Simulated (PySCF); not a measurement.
# C2H5ClGeS2: core binding energies at several levels of theory

How much do the core binding energies of C2H5ClGeS2 (`[Cl][GeH]1[S]CC[S]1`) depend on the level of theory, and what does each level cost?

Programs: PySCF 2.14.0, with density-fitted response routines of our own. Each step states its level of theory. These are calculated values for one molecule in the gas phase, unless marked as measured. Atoms count from 0, in the outputs and in this text.

## 1. The starting structure

11 atoms, charge 0, multiplicity 1; geometry from: GFN2-xTB. The atoms were then displaced at random by about 0.01 Å, so the start is not that level's minimum.

Bonds of the start (Å): Cl0–Ge1 2.14, Ge1–S2 2.25, S2–C3 1.79, C3–C4 1.53, C4–S5 1.83, S5–Ge1 2.23, Ge1–H6 1.54, C3–H7 1.11, C3–H8 1.11, C4–H9 1.07, C4–H10 1.10.

## 2. Relaxing the molecule at PBE0-D3(BJ)/def2-SVP

The job: settings as JSON, then the geometry in Å.

```
{"job": {"xc": "PBE0", "basis": "def2-SVP", "d3": "d3bj", "grid": 1, "shake": 0.01, "kind": "geom"}, "charge": 0, "multiplicity": 1}
Cl     3.218030     0.037440     1.384680
Ge     1.788970    -0.058570    -0.206370
S      0.350790     1.673480    -0.298050
C     -1.012990     0.712590     0.362340
C     -1.143970    -0.666780    -0.277460
S      0.312700    -1.698250     0.125450
H      2.624670    -0.178350    -1.498130
H     -1.916090     1.304420     0.121790
H     -0.943300     0.643190     1.468300
H     -1.234150    -0.590340    -1.340540
H     -2.006550    -1.204660     0.142330
```

Run with:

```bash
OMP_NUM_THREADS=1 python probes_run.py task.json out
```

The driver reads the jobs from task.json and runs them one after another.

Log:

```text
step   0  E = -3411.42489097  max force = 0.027368
step   1  E = -3411.42322061  max force = 0.014950
step   2  E = -3411.42631081  max force = 0.004068
step   3  E = -3411.42715231  max force = 0.002394
step   4  E = -3411.42743668  max force = 0.001567
step   5  E = -3411.42763881  max force = 0.001255
step   6  E = -3411.42769971  max force = 0.000719
step   7  E = -3411.42772802  max force = 0.000401
step   8  E = -3411.42773802  max force = 0.000283
optimisation converged
```

Run time: 90 s. Hardware: 1 thread of Arm Neoverse V2, shared host; peak memory 0.58 GiB.

Along the way: (the energy doesn't fall at every step)

| step | energy from step 0 (eV) | largest force component (eV/Å) |
| --- | --- | --- |
| 0 | 0.0000 | 1.4073 |
| 1 | 0.0455 | 0.7688 |
| 2 | -0.0386 | 0.2092 |
| 3 | -0.0615 | 0.1231 |
| 4 | -0.0693 | 0.0806 |
| 5 | -0.0748 | 0.0645 |
| 6 | -0.0764 | 0.0370 |
| 7 | -0.0772 | 0.0206 |
| 8 | -0.0775 | 0.0146 |

Distances of close pairs at the start and the end, largest changes first:

| bond | before (Å) | after (Å) | change (Å) |
| --- | --- | --- | --- |
| Ge1–S2 | 2.253 | 2.210 | -0.043 |
| S2–C3 | 1.794 | 1.832 | +0.037 |
| C4–H9 | 1.070 | 1.100 | +0.031 |
| Cl0–Ge1 | 2.141 | 2.167 | +0.027 |
| Ge1–S5 | 2.231 | 2.215 | -0.016 |
| Ge1–H6 | 1.543 | 1.532 | -0.012 |
| C3–C4 | 1.526 | 1.515 | -0.012 |
| C3–H8 | 1.110 | 1.101 | -0.010 |

The next job starts from the end point, and lists it.

| at the end point | value |
| --- | --- |
| point group (found at 0.08 Å tolerance) | C1 |
| rotational constants (GHz, main isotopes) | 1.945, 1.140, 0.877 |
| dipole moment (D) | 2.70 |

## 3. Core holes by ΔSCF: SCAN, X2C

The job: settings as JSON, then the geometry in Å.

```
{"job": {"kind": "xps"}, "charge": 0, "multiplicity": 1}
Cl     2.988274    -1.627531     0.247142
Ge     1.475285    -0.563008    -0.882172
S      0.984129     1.424711    -0.051014
C     -0.477623     0.812004     0.866984
C     -1.353572    -0.079627     0.011512
S     -0.474944    -1.571877    -0.591954
H      2.014133    -0.486484    -2.313802
H     -1.033155     1.713623     1.168718
H     -0.147433     0.288084     1.776822
H     -1.755450     0.477368    -0.848048
H     -2.198943    -0.461757     0.605446
```

With the program's defaults for keys left out, this is: delta-SCF UKS SCAN, pcX-2 on the ionised atom, pcseg-1 elsewhere, spin-free X2C.

Log:

```text
ground state, core basis on atom 0 (Cl), 176 functions
  cycle   1  E = -3433.22046111  |g| = 4.48e-01
  cycle   2  E = -3433.14012294  |g| = 6.97e-01
  cycle   3  E = -3433.27303388  |g| = 9.59e-02
  cycle   4  E = -3433.27579230  |g| = 3.90e-02
  cycle   5  E = -3433.27621799  |g| = 1.08e-02
  cycle   6  E = -3433.27624469  |g| = 4.86e-03
  cycle   7  E = -3433.27625277  |g| = 1.36e-03
  cycle   8  E = -3433.27625059  |g| = 2.43e-04
  E(ground) = -3433.42944471 Eh
hole in Cl 1s of atom 0
  cycle   1  E = -3328.08204627  |g| = 5.47e+00
  cycle   2  E = -3328.21904806  |g| = 2.27e+00
  cycle   3  E = -3328.60481290  |g| = 1.08e+00
  cycle   4  E = -3329.20372564  |g| = 4.51e-01
  cycle   5  E = -3329.31212397  |g| = 2.20e-01
  cycle   6  E = -3329.34230472  |g| = 5.97e-02
  cycle   7  E = -3329.34366030  |g| = 3.58e-02
  cycle   8  E = -3329.34447850  |g| = 1.20e-02
  cycle   9  E = -3329.34456966  |g| = 3.49e-03
  cycle  10  E = -3329.34457557  |g| = 1.29e-03
  cycle  11  E = -3329.34457626  |g| = 2.97e-04
  E(ion) = -3329.50676868 Eh   <S^2> = 0.7522   hole on atom = 1.000   binding energy = 2827.880 eV
hole in Cl 2p of atom 0
  cycle   1  E = -3425.21863228  |g| = 1.71e+00
  cycle   2  E = -3424.89707831  |g| = 1.42e+00
  cycle   3  E = -3425.48118209  |g| = 5.38e-01
  cycle   4  E = -3425.66737947  |g| = 2.28e-01
  cycle   5  E = -3425.69760439  |g| = 7.00e-02
  cycle   6  E = -3425.70011462  |g| = 2.72e-02
  cycle   7  E = -3425.70051280  |g| = 1.22e-02
  cycle   8  E = -3425.70060454  |g| = 4.73e-03
  cycle   9  E = -3425.70061675  |g| = 1.28e-03
  cycle  10  E = -3425.70061808  |g| = 3.41e-04
  E(ion) = -3425.86385867 Eh   <S^2> = 0.7524   hole on atom = 1.001   binding energy = 205.870 eV
  2p3/2 = 205.286 eV   2p1/2 = 206.940 eV
ground state, core basis on atom 2 (S), 176 functions
  cycle   1  E = -3433.23837685  |g| = 4.05e-01
  cycle   2  E = -3433.23810656  |g| = 4.86e-02
  cycle   3  E = -3433.23684109  |g| = 8.10e-02
  cycle   4  E = -3433.23878963  |g| = 6.40e-03
  cycle   5  E = -3433.23879589  |g| = 2.72e-03
  cycle   6  E = -3433.23880041  |g| = 6.32e-04
  cycle   7  E = -3433.23880033  |g| = 1.09e-04
  E(ground) = -3433.39428762 Eh
hole in S 1s of atom 2
  cycle   1  E = -3340.98484465  |g| = 5.08e+00
  cycle   2  E = -3339.19398300  |g| = 2.72e+00
  cycle   3  E = -3331.79941821  |g| = 3.03e+00
  cycle   4  E = -3342.15261352  |g| = 3.40e-01
  cycle   5  E = -3342.08332865  |g| = 4.81e-01
  cycle   6  E = -3342.21858304  |g| = 5.53e-02
  cycle   7  E = -3342.21995215  |g| = 2.62e-02
  cycle   8  E = -3342.22035197  |g| = 1.00e-02
  cycle   9  E = -3342.22041639  |g| = 1.73e-03
  cycle  10  E = -3342.22041725  |g| = 6.26e-04
  cycle  11  E = -3342.22041615  |g| = 3.94e-04
  E(ion) = -3342.36766942 Eh   <S^2> = 0.7516   hole on atom = 1.000   binding energy = 2476.960 eV
hole in S 2p of atom 2
  cycle   1  E = -3426.54515065  |g| = 1.53e+00
  cycle   2  E = -3424.50839969  |g| = 1.99e+00
  cycle   3  E = -3426.26342221  |g| = 1.02e+00
  cycle   4  E = -3426.99027988  |g| = 1.54e-01
  cycle   5  E = -3426.99183522  |g| = 1.49e-01
  cycle   6  E = -3427.00410577  |g| = 3.90e-02
  cycle   7  E = -3427.00488080  |g| = 1.66e-02
  cycle   8  E = -3427.00506744  |g| = 3.52e-03
  cycle   9  E = -3427.00507389  |g| = 1.68e-03
  cycle  10  E = -3427.00507834  |g| = 5.93e-04
  cycle  11  E = -3427.00507722  |g| = 2.56e-04
  E(ion) = -3427.16758888 Eh   <S^2> = 0.7533   hole on atom = 1.001   binding energy = 169.437 eV
  2p3/2 = 169.198 eV   2p1/2 = 170.445 eV
ground state, core basis on atom 3 (C), 165 functions
  cycle   1  E = -3433.09195128  |g| = 6.31e-02
  cycle   2  E = -3433.09142354  |g| = 5.03e-02
  cycle   3  E = -3433.09189066  |g| = 3.15e-02
  cycle   4  E = -3433.09220390  |g| = 4.79e-03
  cycle   5  E = -3433.09221025  |g| = 7.79e-04
  cycle   6  E = -3433.09220926  |g| = 1.81e-04
  E(ground) = -3433.26175656 Eh
hole in C 1s of atom 3
  cycle   1  E = -3421.78040306  |g| = 1.51e+00
  cycle   2  E = -3418.71914117  |g| = 2.60e+00
  cycle   3  E = -3421.73232023  |g| = 9.06e-01
  cycle   4  E = -3422.25782711  |g| = 4.12e-01
  cycle   5  E = -3422.34623632  |g| = 1.79e-01
  cycle   6  E = -3422.36153011  |g| = 6.64e-02
  cycle   7  E = -3422.36451531  |g| = 1.72e-02
  cycle   8  E = -3422.36472715  |g| = 5.85e-03
  cycle   9  E = -3422.36476027  |g| = 2.85e-03
  cycle  10  E = -3422.36476588  |g| = 2.12e-03
  cycle  11  E = -3422.36477329  |g| = 7.51e-04
  cycle  12  E = -3422.36477410  |g| = 3.35e-04
  E(ion) = -3422.53465547 Eh   <S^2> = 0.7788   hole on atom = 1.000   binding energy = 291.899 eV
```

It took 33 s on 1 thread of Arm Neoverse V2, shared host; peak memory 0.61 GiB.

The holes in one table. −ε is the ground-state orbital energy:

| hole | stands for | environment | ΔSCF (eV; 2p as the shell's mean) | −ε (eV) | ⟨S²⟩ |
| --- | --- | --- | --- | --- | --- |
| Cl1s on Cl0 | Cl0 | chlorine bonded to Ge | 2827.88 | 2763.4 | 0.752 |
| Cl2p on Cl0 | Cl0 | chlorine bonded to Ge | 205.84 | 193.2 | 0.752 |
| S1s on S2 | S2, S5 | sulfur bonded to C, Ge, in a 5-membered ring | 2476.96 | 2415.4 | 0.752 |
| S2p on S2 | S2, S5 | sulfur bonded to C, Ge, in a 5-membered ring | 169.61 | 158.5 | 0.753 |
| C1s on C3 | C3, C4 | sp3 CH2 bonded to S | 291.90 | 275.5 | 0.779 |

Each hole run stands for the others of its class of like atoms.

With the spin-orbit splitting: Cl0 2p3/2 205.29, 2p1/2 206.94 eV; S2 2p3/2 169.20, 2p1/2 170.45 eV. The table gives each 2p level as the mean over the whole 2p shell (two parts 2p3/2, one part 2p1/2), which differs a little from the single hole in the log.

## 4. Core-electron binding energies: B3LYP, X2C

Settings changed since step 3:

```diff
@@ -1,2 +1,2 @@
-{"job": {"kind": "xps"}, "charge": 0, "multiplicity": 1}
+{"job": {"kind": "xps", "xc": "B3LYP"}, "charge": 0, "multiplicity": 1}
 Cl     2.988274    -1.627531     0.247142
```

With the program's defaults for keys left out, this is: delta-SCF UKS B3LYP, pcX-2 on the ionised atom, pcseg-1 elsewhere, spin-free X2C.

Log:

```text
ground state, core basis on atom 0 (Cl), 176 functions
  cycle   1  E = -3433.30875250  |g| = 4.15e-01
  cycle   2  E = -3433.26613150  |g| = 5.81e-01
  cycle   3  E = -3433.36129990  |g| = 5.48e-02
  cycle   4  E = -3433.36212339  |g| = 2.05e-02
  cycle   5  E = -3433.36223991  |g| = 6.81e-03
  cycle   6  E = -3433.36224725  |g| = 2.19e-03
  cycle   7  E = -3433.36225145  |g| = 4.59e-04
  E(ground) = -3433.36627101 Eh
hole in Cl 1s of atom 0
  cycle   1  E = -3328.26253783  |g| = 5.52e+00
  cycle   2  E = -3328.67699792  |g| = 2.18e+00
  cycle   3  E = -3329.17786745  |g| = 8.10e-01
  cycle   4  E = -3329.44304629  |g| = 3.53e-01
  cycle   5  E = -3329.51839426  |g| = 1.31e-01
  cycle   6  E = -3329.52865743  |g| = 2.14e-02
  cycle   7  E = -3329.52886494  |g| = 1.16e-02
  cycle   8  E = -3329.52895023  |g| = 2.42e-03
  cycle   9  E = -3329.52895116  |g| = 4.82e-04
  E(ion) = -3329.53300268 Eh   <S^2> = 0.7513   hole on atom = 1.000   binding energy = 2825.447 eV
hole in Cl 2p of atom 0
  cycle   1  E = -3425.32890428  |g| = 1.66e+00
  cycle   2  E = -3425.28429011  |g| = 1.28e+00
  cycle   3  E = -3425.73237190  |g| = 3.26e-01
  cycle   4  E = -3425.79131257  |g| = 1.63e-01
  cycle   5  E = -3425.80846864  |g| = 3.48e-02
  cycle   6  E = -3425.80908965  |g| = 9.64e-03
  cycle   7  E = -3425.80914446  |g| = 2.86e-03
  cycle   8  E = -3425.80914820  |g| = 1.06e-03
  cycle   9  E = -3425.80914793  |g| = 1.87e-04
  E(ion) = -3425.81318437 Eh   <S^2> = 0.7525   hole on atom = 1.001   binding energy = 205.530 eV
  2p3/2 = 204.875 eV   2p1/2 = 206.526 eV
ground state, core basis on atom 2 (S), 176 functions
  cycle   1  E = -3433.31305093  |g| = 2.23e-01
  cycle   2  E = -3433.31314344  |g| = 3.90e-02
  cycle   3  E = -3433.31311785  |g| = 2.93e-02
  cycle   4  E = -3433.31329253  |g| = 7.38e-03
  cycle   5  E = -3433.31331174  |g| = 1.26e-03
  cycle   6  E = -3433.31330897  |g| = 2.30e-04
  E(ground) = -3433.31745154 Eh
hole in S 1s of atom 2
  cycle   1  E = -3341.14219244  |g| = 5.14e+00
  cycle   2  E = -3339.64084027  |g| = 2.67e+00
  cycle   3  E = -3333.42659122  |g| = 2.85e+00
  cycle   4  E = -3342.31290163  |g| = 2.96e-01
  cycle   5  E = -3342.29540788  |g| = 3.59e-01
  cycle   6  E = -3342.36506853  |g| = 4.06e-02
  cycle   7  E = -3342.36588291  |g| = 1.10e-02
  cycle   8  E = -3342.36594803  |g| = 4.02e-03
  cycle   9  E = -3342.36595891  |g| = 8.09e-04
  cycle  10  E = -3342.36595839  |g| = 2.21e-04
  E(ion) = -3342.37003842 Eh   <S^2> = 0.7516   hole on atom = 1.000   binding energy = 2474.805 eV
hole in S 2p of atom 2
  cycle   1  E = -3426.64920173  |g| = 1.53e+00
  cycle   2  E = -3425.12720722  |g| = 1.87e+00
  cycle   3  E = -3426.66430953  |g| = 7.79e-01
  cycle   4  E = -3427.09138701  |g| = 9.77e-02
  cycle   5  E = -3427.09157432  |g| = 1.05e-01
  cycle   6  E = -3427.09741944  |g| = 2.01e-02
  cycle   7  E = -3427.09762878  |g| = 6.22e-03
  cycle   8  E = -3427.09765275  |g| = 1.61e-03
  cycle   9  E = -3427.09765534  |g| = 4.51e-04
  E(ion) = -3427.10172067 Eh   <S^2> = 0.7519   hole on atom = 1.001   binding energy = 169.139 eV
  2p3/2 = 168.848 eV   2p1/2 = 170.078 eV
ground state, core basis on atom 3 (C), 165 functions
  cycle   1  E = -3433.17861573  |g| = 4.25e-02
  cycle   2  E = -3433.17856273  |g| = 2.07e-02
  cycle   3  E = -3433.17857457  |g| = 1.91e-02
  cycle   4  E = -3433.17866984  |g| = 1.58e-03
  cycle   5  E = -3433.17867153  |g| = 3.61e-04
  E(ground) = -3433.18263616 Eh
hole in C 1s of atom 3
  cycle   1  E = -3421.87614886  |g| = 1.52e+00
  cycle   2  E = -3420.75106129  |g| = 2.10e+00
  cycle   3  E = -3422.38334274  |g| = 3.59e-01
  cycle   4  E = -3422.43098449  |g| = 1.85e-01
  cycle   5  E = -3422.45075246  |g| = 5.54e-02
  cycle   6  E = -3422.45231159  |g| = 8.11e-03
  cycle   7  E = -3422.45235601  |g| = 2.14e-03
  cycle   8  E = -3422.45236065  |g| = 1.11e-03
  cycle   9  E = -3422.45236146  |g| = 6.08e-04
  cycle  10  E = -3422.45236331  |g| = 1.71e-04
  E(ion) = -3422.45630525 Eh   <S^2> = 0.7628   hole on atom = 1.000   binding energy = 291.878 eV
```

It took 60 s on 1 thread of Arm Neoverse V2, shared host; peak memory 0.8 GiB.

The holes in one table. −ε is the ground-state orbital energy:

| hole | stands for | environment | ΔSCF (eV; 2p as the shell's mean) | −ε (eV) | ⟨S²⟩ |
| --- | --- | --- | --- | --- | --- |
| Cl1s on Cl0 | Cl0 | chlorine bonded to Ge | 2825.45 | 2771.8 | 0.751 |
| Cl2p on Cl0 | Cl0 | chlorine bonded to Ge | 205.43 | 196.0 | 0.753 |
| S1s on S2 | S2, S5 | sulfur bonded to C, Ge, in a 5-membered ring | 2474.81 | 2425.5 | 0.752 |
| S2p on S2 | S2, S5 | sulfur bonded to C, Ge, in a 5-membered ring | 169.26 | 160.7 | 0.752 |
| C1s on C3 | C3, C4 | sp3 CH2 bonded to S | 291.88 | 278.6 | 0.763 |

Each hole run stands for the others of its class of like atoms.

With the spin-orbit splitting: Cl0 2p3/2 204.88, 2p1/2 206.53 eV; S2 2p3/2 168.85, 2p1/2 170.08 eV. The table gives each 2p level as the mean over the whole 2p shell (two parts 2p3/2, one part 2p1/2), which differs a little from the single hole in the log.

## 5. Core holes by ΔSCF: PBE0, X2C

Settings changed since step 4:

```diff
@@ -1,2 +1,2 @@
-{"job": {"kind": "xps", "xc": "B3LYP"}, "charge": 0, "multiplicity": 1}
+{"job": {"kind": "xps", "xc": "PBE0"}, "charge": 0, "multiplicity": 1}
 Cl     2.988274    -1.627531     0.247142
```

Method: delta-SCF UKS PBE0, pcX-2 on the ionised atom, pcseg-1 elsewhere, spin-free X2C.

Log:

```text
ground state, core basis on atom 0 (Cl), 176 functions
  cycle   1  E = -3432.42934650  |g| = 3.85e-01
  cycle   2  E = -3432.40568714  |g| = 4.97e-01
  cycle   3  E = -3432.47571983  |g| = 4.55e-02
  cycle   4  E = -3432.47624321  |g| = 1.73e-02
  cycle   5  E = -3432.47633053  |g| = 4.65e-03
  cycle   6  E = -3432.47633464  |g| = 1.73e-03
  cycle   7  E = -3432.47633598  |g| = 4.02e-04
  E(ground) = -3432.47938263 Eh
hole in Cl 1s of atom 0
  cycle   1  E = -3327.39722152  |g| = 5.51e+00
  cycle   2  E = -3327.95694949  |g| = 2.04e+00
  cycle   3  E = -3328.42558892  |g| = 6.75e-01
  cycle   4  E = -3328.60529521  |g| = 2.93e-01
  cycle   5  E = -3328.65881785  |g| = 9.70e-02
  cycle   6  E = -3328.66423718  |g| = 1.49e-02
  cycle   7  E = -3328.66434925  |g| = 7.60e-03
  cycle   8  E = -3328.66438288  |g| = 1.71e-03
  cycle   9  E = -3328.66438650  |g| = 3.44e-04
  E(ion) = -3328.66746909 Eh   <S^2> = 0.7513   hole on atom = 1.000   binding energy = 2824.866 eV
hole in Cl 2p of atom 0
  cycle   1  E = -3424.44843165  |g| = 1.66e+00
  cycle   2  E = -3424.50588012  |g| = 1.17e+00
  cycle   3  E = -3424.87714432  |g| = 2.69e-01
  cycle   4  E = -3424.91603815  |g| = 1.38e-01
  cycle   5  E = -3424.92837736  |g| = 2.71e-02
  cycle   6  E = -3424.92876292  |g| = 6.88e-03
  cycle   7  E = -3424.92879002  |g| = 2.06e-03
  cycle   8  E = -3424.92879446  |g| = 8.26e-04
  cycle   9  E = -3424.92879349  |g| = 1.32e-04
  E(ion) = -3424.93186338 Eh   <S^2> = 0.7529   hole on atom = 1.001   binding energy = 205.378 eV
  2p3/2 = 204.726 eV   2p1/2 = 206.373 eV
ground state, core basis on atom 2 (S), 176 functions
  cycle   1  E = -3432.42688588  |g| = 2.77e-01
  cycle   2  E = -3432.42694098  |g| = 3.43e-02
  cycle   3  E = -3432.42689414  |g| = 3.06e-02
  cycle   4  E = -3432.42712681  |g| = 5.25e-03
  cycle   5  E = -3432.42713382  |g| = 1.01e-03
  cycle   6  E = -3432.42713363  |g| = 1.97e-04
  E(ground) = -3432.43056033 Eh
hole in S 1s of atom 2
  cycle   1  E = -3340.27678561  |g| = 5.14e+00
  cycle   2  E = -3339.26334635  |g| = 2.52e+00
  cycle   3  E = -3334.39650524  |g| = 2.70e+00
  cycle   4  E = -3341.45450237  |g| = 2.78e-01
  cycle   5  E = -3341.44426634  |g| = 3.25e-01
  cycle   6  E = -3341.49980484  |g| = 3.15e-02
  cycle   7  E = -3341.50032211  |g| = 7.60e-03
  cycle   8  E = -3341.50035056  |g| = 3.18e-03
  cycle   9  E = -3341.50035728  |g| = 9.90e-04
  cycle  10  E = -3341.50035874  |g| = 2.64e-04
  E(ion) = -3341.50373721 Eh   <S^2> = 0.7517   hole on atom = 1.000   binding energy = 2474.245 eV
hole in S 2p of atom 2
  cycle   1  E = -3425.76798309  |g| = 1.52e+00
  cycle   2  E = -3425.52344569  |g| = 1.34e+00
  cycle   3  E = -3426.13365279  |g| = 3.41e-01
  cycle   4  E = -3426.20540949  |g| = 1.23e-01
  cycle   5  E = -3426.21463218  |g| = 4.66e-02
  cycle   6  E = -3426.21595217  |g| = 5.95e-03
  cycle   7  E = -3426.21597334  |g| = 1.99e-03
  cycle   8  E = -3426.21597590  |g| = 6.16e-04
  cycle   9  E = -3426.21597490  |g| = 1.82e-04
  E(ion) = -3426.21933435 Eh   <S^2> = 0.7522   hole on atom = 1.001   binding energy = 169.016 eV
  2p3/2 = 168.722 eV   2p1/2 = 169.948 eV
ground state, core basis on atom 3 (C), 165 functions
  cycle   1  E = -3432.29237574  |g| = 5.88e-02
  cycle   2  E = -3432.29232803  |g| = 2.11e-02
  cycle   3  E = -3432.29231197  |g| = 2.24e-02
  cycle   4  E = -3432.29244747  |g| = 1.50e-03
  cycle   5  E = -3432.29244996  |g| = 2.91e-04
  E(ground) = -3432.29560682 Eh
hole in C 1s of atom 3
  cycle   1  E = -3421.00797033  |g| = 1.52e+00
  cycle   2  E = -3420.15334749  |g| = 1.93e+00
  cycle   3  E = -3421.52350370  |g| = 3.40e-01
  cycle   4  E = -3421.57084696  |g| = 1.41e-01
  cycle   5  E = -3421.58179242  |g| = 4.44e-02
  cycle   6  E = -3421.58278978  |g| = 6.98e-03
  cycle   7  E = -3421.58282664  |g| = 2.18e-03
  cycle   8  E = -3421.58283508  |g| = 1.02e-03
  cycle   9  E = -3421.58283594  |g| = 5.85e-04
  cycle  10  E = -3421.58283627  |g| = 1.59e-04
  E(ion) = -3421.58597966 Eh   <S^2> = 0.7672   hole on atom = 1.000   binding energy = 291.424 eV
```

Wall time 58 s (1 thread of Arm Neoverse V2, shared host); peak memory 0.81 GiB.

Binding energies by hole, beside the orbital energy of the ground state; the difference holds orbital relaxation and, for a density functional, its self-interaction error:

| hole | stands for | environment | ΔSCF (eV; 2p as the shell's mean) | −ε (eV) | ⟨S²⟩ |
| --- | --- | --- | --- | --- | --- |
| Cl1s on Cl0 | Cl0 | chlorine bonded to Ge | 2824.87 | 2776.9 | 0.751 |
| Cl2p on Cl0 | Cl0 | chlorine bonded to Ge | 205.28 | 197.3 | 0.753 |
| S1s on S2 | S2, S5 | sulfur bonded to C, Ge, in a 5-membered ring | 2474.24 | 2430.2 | 0.752 |
| S2p on S2 | S2, S5 | sulfur bonded to C, Ge, in a 5-membered ring | 169.13 | 161.9 | 0.752 |
| C1s on C3 | C3, C4 | sp3 CH2 bonded to S | 291.42 | 280.1 | 0.767 |

Each hole run stands for the others of its class of like atoms.

With the spin-orbit splitting: Cl0 2p3/2 204.73, 2p1/2 206.37 eV; S2 2p3/2 168.72, 2p1/2 169.95 eV. The table gives each 2p level as the mean over the whole 2p shell (two parts 2p3/2, one part 2p1/2), which differs a little from the single hole in the log.

(Continued in part 2 of 3.)
